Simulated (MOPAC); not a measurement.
# C2H5BNO− (SMILES CO[BH2-]C#N), step by step, part 2 of 2

MOPAC 23.2.5. The steps go on from the part before.

## Step 5: Base: a saddle-point search at MNDO (run 4)

Input file job.mop:

```
MNDO GNORM=0.1 CHARGE=-1 TS SINGLET CYCLES=150 AUX(PRECISION=6) T=10M THREADS=1
C2H5BNO ts

C -0.811651 1 0.131373 1 1.342857 1
O -0.231205 1 0.839288 1 0.226381 1
B 0.893298 1 0.374977 1 -0.623205 1
C 0.359157 1 -0.428283 1 -1.818124 1
N -0.043167 1 -1.029163 1 -2.736590 1
H -0.218120 1 -0.698885 1 1.739405 1
H -0.159881 1 1.370650 1 1.207691 1
H -1.850154 1 -0.159626 1 1.147530 1
H 1.450218 1 1.350838 1 -1.033328 1
H 1.682793 1 -0.289747 1 -0.025107 1
```

On the command line:

```sh
mopac job.mop
```

job.out:

```text
MOPAC v23.2.5
MNDO CALCULATION RESULTS
[...]
 *  GNORM      - EXIT WHEN GRADIENT NORM DROPS BELOW 0.100
[...]
           Empirical Formula: C2 H5 N O B  =    10 atoms
      MOLECULAR POINT GROUP   :   C1
[...]
 CYCLE:     1 TIME:   0.039 TIME LEFT: 10.00M  GRAD.:    38.626 HEAT: -1.384840
[...]
 CYCLE:     6 TIME:   0.004 TIME LEFT: 10.00M  GRAD.:     0.089 HEAT:-0.6412621
[...]
     SCF FIELD WAS ACHIEVED
[...]
          FINAL HEAT OF FORMATION =         -0.64126 KCAL/MOL =      -2.68304 KJ/MOL
          COSMO AREA              =        117.73 SQUARE ANGSTROMS
          COSMO VOLUME            =        101.47 CUBIC ANGSTROMS
          GRADIENT NORM           =          0.08928          =       0.02823 PER ATOM
          IONIZATION POTENTIAL    =          3.323938 EV
          HOMO LUMO ENERGIES (EV) =         -3.324  6.988
          NO. OF FILLED LEVELS    =         14
          MOLECULAR WEIGHT        =         69.8776         POINT GROUP:  C1
[...]
                             CARTESIAN COORDINATES
   1    C       -0.800830026     0.140558256     1.341857963
   2    O       -0.223808424     0.857751684     0.229163019
   3    B        0.876215148     0.375069538    -0.622308717
   4    C        0.340239535    -0.428192906    -1.817048947
   5    N       -0.023622554    -1.038927558    -2.744823494
   6    H       -0.210260308    -0.708483661     1.720098371
   7    H       -0.181023091     1.364911714     1.268590422
   8    H       -1.834579059    -0.178795815     1.132066256
   9    H        1.456086858     1.333077300    -1.040616002
  10    H        1.656198283    -0.306964319    -0.027536628
           Empirical Formula: C2 H5 N O B  =    10 atoms
[...]
              NET ATOMIC CHARGES AND DIPOLE CONTRIBUTIONS
  ATOM NO.   TYPE          CHARGE      No. of ELECS.   s-Pop       p-Pop
    1          C          -0.334603        4.3346     1.35628     2.97832
    2          O          -0.220793        6.2208     1.77533     4.44546
    3          B          -0.148355        3.1484     1.08265     2.06570
    4          C           0.007912        3.9921     1.32916     2.66293
    5          N          -0.329697        5.3297     1.81890     3.51080
    6          H          -0.029392        1.0294     1.02939
    7          H           0.321865        0.6781     0.67814
    8          H          -0.033159        1.0332     1.03316
    9          H          -0.114804        1.1148     1.11480
   10          H          -0.118973        1.1190     1.11897
 DIPOLE           X         Y         Z       TOTAL
 POINT-CHG.    -0.694     1.994     1.415     2.541
 HYBRID         0.252    -0.898    -0.220     0.958
 SUM           -0.441     1.095     1.196     1.680
[...]
 * JOB ENDED NORMALLY *
[...]
```

Wall time 0.1 s (1 thread of AMD EPYC 7R13 (Zen 3), shared host).

Step by step:

```tsv
step	energy from the first frame kept (eV)	largest force (eV/Å)
0	0.0000	1.2087
1	0.0325	0.1464
2	0.0324	0.0405
3	0.0327	0.1234
4	0.0323	0.0099
5	0.0322	0.0023
```

After the run. Bond lengths: C1–O2 1.444 Å, O2–B3 1.472 Å, B3–C4 1.536 Å, C4–N5 1.169 Å, C1–H6 1.101 Å, O2–H7 1.157 Å, C1–H8 1.102 Å, B3–H9 1.195 Å, B3–H10 1.195 Å. Some angles: C1–O2–B3 125.5°, O2–B3–C4 111.1°, B3–C4–N5 177.7°, C1–O2–H7 62.6°, B3–O2–H7 129.4°, O2–C1–H6 115.7°, O2–C1–H8 111.8°, O2–B3–H9 107.6°, O2–B3–H10 112.8°, C4–B3–H9 108.4°.

## Step 6: Base: the harmonic vibrations at MNDO (run 5)

Input file input.mop:

```
MNDO FORCE CHARGE=-1 AUX(PRECISION=9) THREADS=1


C     -0.800830 +1     0.140558 +1     1.341858 +1
O     -0.223808 +1     0.857752 +1     0.229163 +1
B      0.876215 +1     0.375070 +1    -0.622309 +1
C      0.340240 +1    -0.428193 +1    -1.817049 +1
N     -0.023623 +1    -1.038928 +1    -2.744823 +1
H     -0.210260 +1    -0.708484 +1     1.720098 +1
H     -0.181023 +1     1.364912 +1     1.268590 +1
H     -1.834579 +1    -0.178796 +1     1.132066 +1
H      1.456087 +1     1.333077 +1    -1.040616 +1
H      1.656198 +1    -0.306964 +1    -0.027537 +1
```

On the command line:

```sh
mopac input.mop
```

input.out:

```text
MOPAC v23.2.5
MNDO CALCULATION RESULTS
[...]
           Empirical Formula: C2 H5 N O B  =    10 atoms
      MOLECULAR POINT GROUP   :   C1
[...]
 DIPOLE           X         Y         Z       TOTAL
 POINT-CHG.    -8.952    -6.613    -4.760    12.105
 HYBRID        -0.176     0.875     0.348     0.958
 SUM           -9.128    -5.738    -4.412    11.649
          GRADIENT NORM =   0.23094
[...]
         ENERGY IS NOT MEANINGFULL. ZERO POINT ENERGY PRINTED
[...]
 FREQUENCY         -2375.23         O  2 -- H  7         -50.6% (-95.2%)     52.6%
[...]
 FREQUENCY            52.82         C  1 -- H  6         +16.3% (769.6%)      1.5%
[...]
 FREQUENCY          2793.50         B  3 -- H 10         +68.4% ( 85.0%)     98.8%
[...]
 FREQUENCY          2802.69         B  3 -- H  9         +69.2% ( 83.3%)     98.2%
[...]
 FREQUENCY          3273.29         C  1 -- H  8         +64.1% ( 82.3%)     98.5%
[...]
 FREQUENCY          3302.09         C  1 -- H  6         +65.8% ( 80.3%)     98.6%
[...]
           FORCE CONSTANT IN CARTESIAN COORDINATES (Millidynes/A)
    ATOM   CHEMICAL       X               Y               Z
   NUMBER   SYMBOL  FORCE CONSTANT  FORCE CONSTANT  FORCE CONSTANT
      1       C        8.487562        6.409828        5.528335
      2       O        8.680608        4.878517        1.525260
      3       B        7.473566        7.903742        7.415040
      4       C        3.051365        4.466791       22.686652
      5       N        1.469695        2.652181       18.631131
      6       H        1.956976        4.530463        0.860820
      7       H       -2.670835        1.160053        2.993150
      8       H        1.697110        1.218434        4.381664
      9       H        3.435981        0.946895        1.408051
     10       H        1.300875        2.898017        1.591459
[...]
 * JOB ENDED NORMALLY *
[...]
```

Wall time 0.16 s (1 thread of AMD EPYC 7R13 (Zen 3), shared host).

## Step 7: Base: a reaction path at MNDO (path step 0.2 angstrom) (run 6)

Input file job.mop:

```
SINGLET CHARGE=-1 X-PRIORITY=0.2 CYCLES=60 IRC=1* MNDO AUX(PRECISION=6) THREADS=1
job C2H5BNO

C     -0.800830 1     0.140558 1     1.341858 1
O     -0.223808 1     0.857752 1     0.229163 1
B      0.876215 1     0.375070 1    -0.622309 1
C      0.340240 1    -0.428193 1    -1.817049 1
N     -0.023623 1    -1.038928 1    -2.744823 1
H     -0.210260 1    -0.708484 1     1.720098 1
H     -0.181023 1     1.364912 1     1.268590 1
H     -1.834579 1    -0.178796 1     1.132066 1
H      1.456087 1     1.333077 1    -1.040616 1
H      1.656198 1    -0.306964 1    -0.027537 1
```

On the command line:

```sh
mopac job.mop
```

job.out:

```text
MOPAC v23.2.5
MNDO CALCULATION RESULTS
[...]
          CARTESIAN COORDINATES
    NO.       ATOM           X           Y           Z
     1         C         -0.8008      0.1406      1.3419
     2         O         -0.2238      0.8578      0.2292
     3         B          0.8762      0.3751     -0.6223
     4         C          0.3402     -0.4282     -1.8170
     5         N         -0.0236     -1.0389     -2.7448
     6         H         -0.2103     -0.7085      1.7201
     7         H         -0.1810      1.3649      1.2686
     8         H         -1.8346     -0.1788      1.1321
     9         H          1.4561      1.3331     -1.0406
    10         H          1.6562     -0.3070     -0.0275
           Empirical Formula: C2 H5 N O B  =    10 atoms
      MOLECULAR POINT GROUP   :   C1
[...]
 DIPOLE           X         Y         Z       TOTAL
 POINT-CHG.    -8.952    -6.613    -4.760    12.105
 HYBRID        -0.176     0.875     0.348     0.958
 SUM           -9.128    -5.738    -4.412    11.649
          GRADIENT NORM =   0.35138
[...]
     POINT   POTENTIAL  +  ENERGY LOST   =   TOTAL      ERROR    REF%   MOVEMENT
       1      -0.64126      0.00000         -0.64126   0.00000     1   %  0.0000
[...]
     POINT   POTENTIAL  +  ENERGY LOST   =   TOTAL      ERROR    REF%   MOVEMENT
       1      -0.64126      0.00000         -0.64126   0.00000     1   %  0.0000
[...]
 * JOB ENDED NORMALLY *
[...]
```

Run time: 3.6 s. Hardware: 1 thread of AMD EPYC 7R13 (Zen 3), shared host.

Steps, from the record of the run:

```tsv
step	energy from the first frame kept (eV)
0	0.0000
2	0.0093
4	0.0703
6	0.6821
8	1.4328
10	0.3206
12	-1.4601
14	-2.4764
16	-2.7202
18	-2.7371
20	-2.7407
22	-2.7448
24	-2.7493
26	-2.7537
28	-2.7572
30	-2.7596
31	-2.7604
```

## Step 8: Summary of results

The summary covers parts 1 to 2.

| quantity | value |
| --- | --- |
| run 1, MNDO: HOMO energy | -5.51 eV |
| run 1, MNDO: LUMO energy | 7.36 eV |
| run 1, MNDO: HOMO–LUMO gap | 12.88 eV |
| run 1, MNDO: heat of formation | -97.4 kcal/mol |
| base, run 2: HOMO energy | -2.06 eV |
| base, run 2: LUMO energy | 6.59 eV |
| base, run 2: HOMO–LUMO gap | 8.65 eV |
| base, run 2: heat of formation | -33.7 kcal/mol |
| run 3, MNDO: HOMO energy | -3.00 eV |
| run 3, MNDO: LUMO energy | 6.88 eV |
| run 3, MNDO: HOMO–LUMO gap | 9.88 eV |
| run 3, MNDO: heat of formation | -1.6 kcal/mol |
| base, run 4: HOMO energy | -3.32 eV |
| base, run 4: LUMO energy | 6.99 eV |
| base, run 4: HOMO–LUMO gap | 10.31 eV |
| base, run 4: heat of formation | -0.6 kcal/mol |
| base, run 5: heat of formation | -0.6 kcal/mol |
| base, run 5: lowest harmonic wavenumber | 2375i cm⁻¹ (imaginary) |
| base, run 5: highest harmonic wavenumber | 3302 cm⁻¹ |
| base, run 6: heat of formation | -0.6 kcal/mol |

In words: The optimisation (run 1, MNDO) took 68 steps and changed the energy by -0.219 eV. The optimisation (base, run 2) took 80 steps and changed the energy by -3.514 eV. Bonds broke or formed on the way. 1 mode is imaginary (lowest 2375i cm⁻¹): a first-order saddle point.
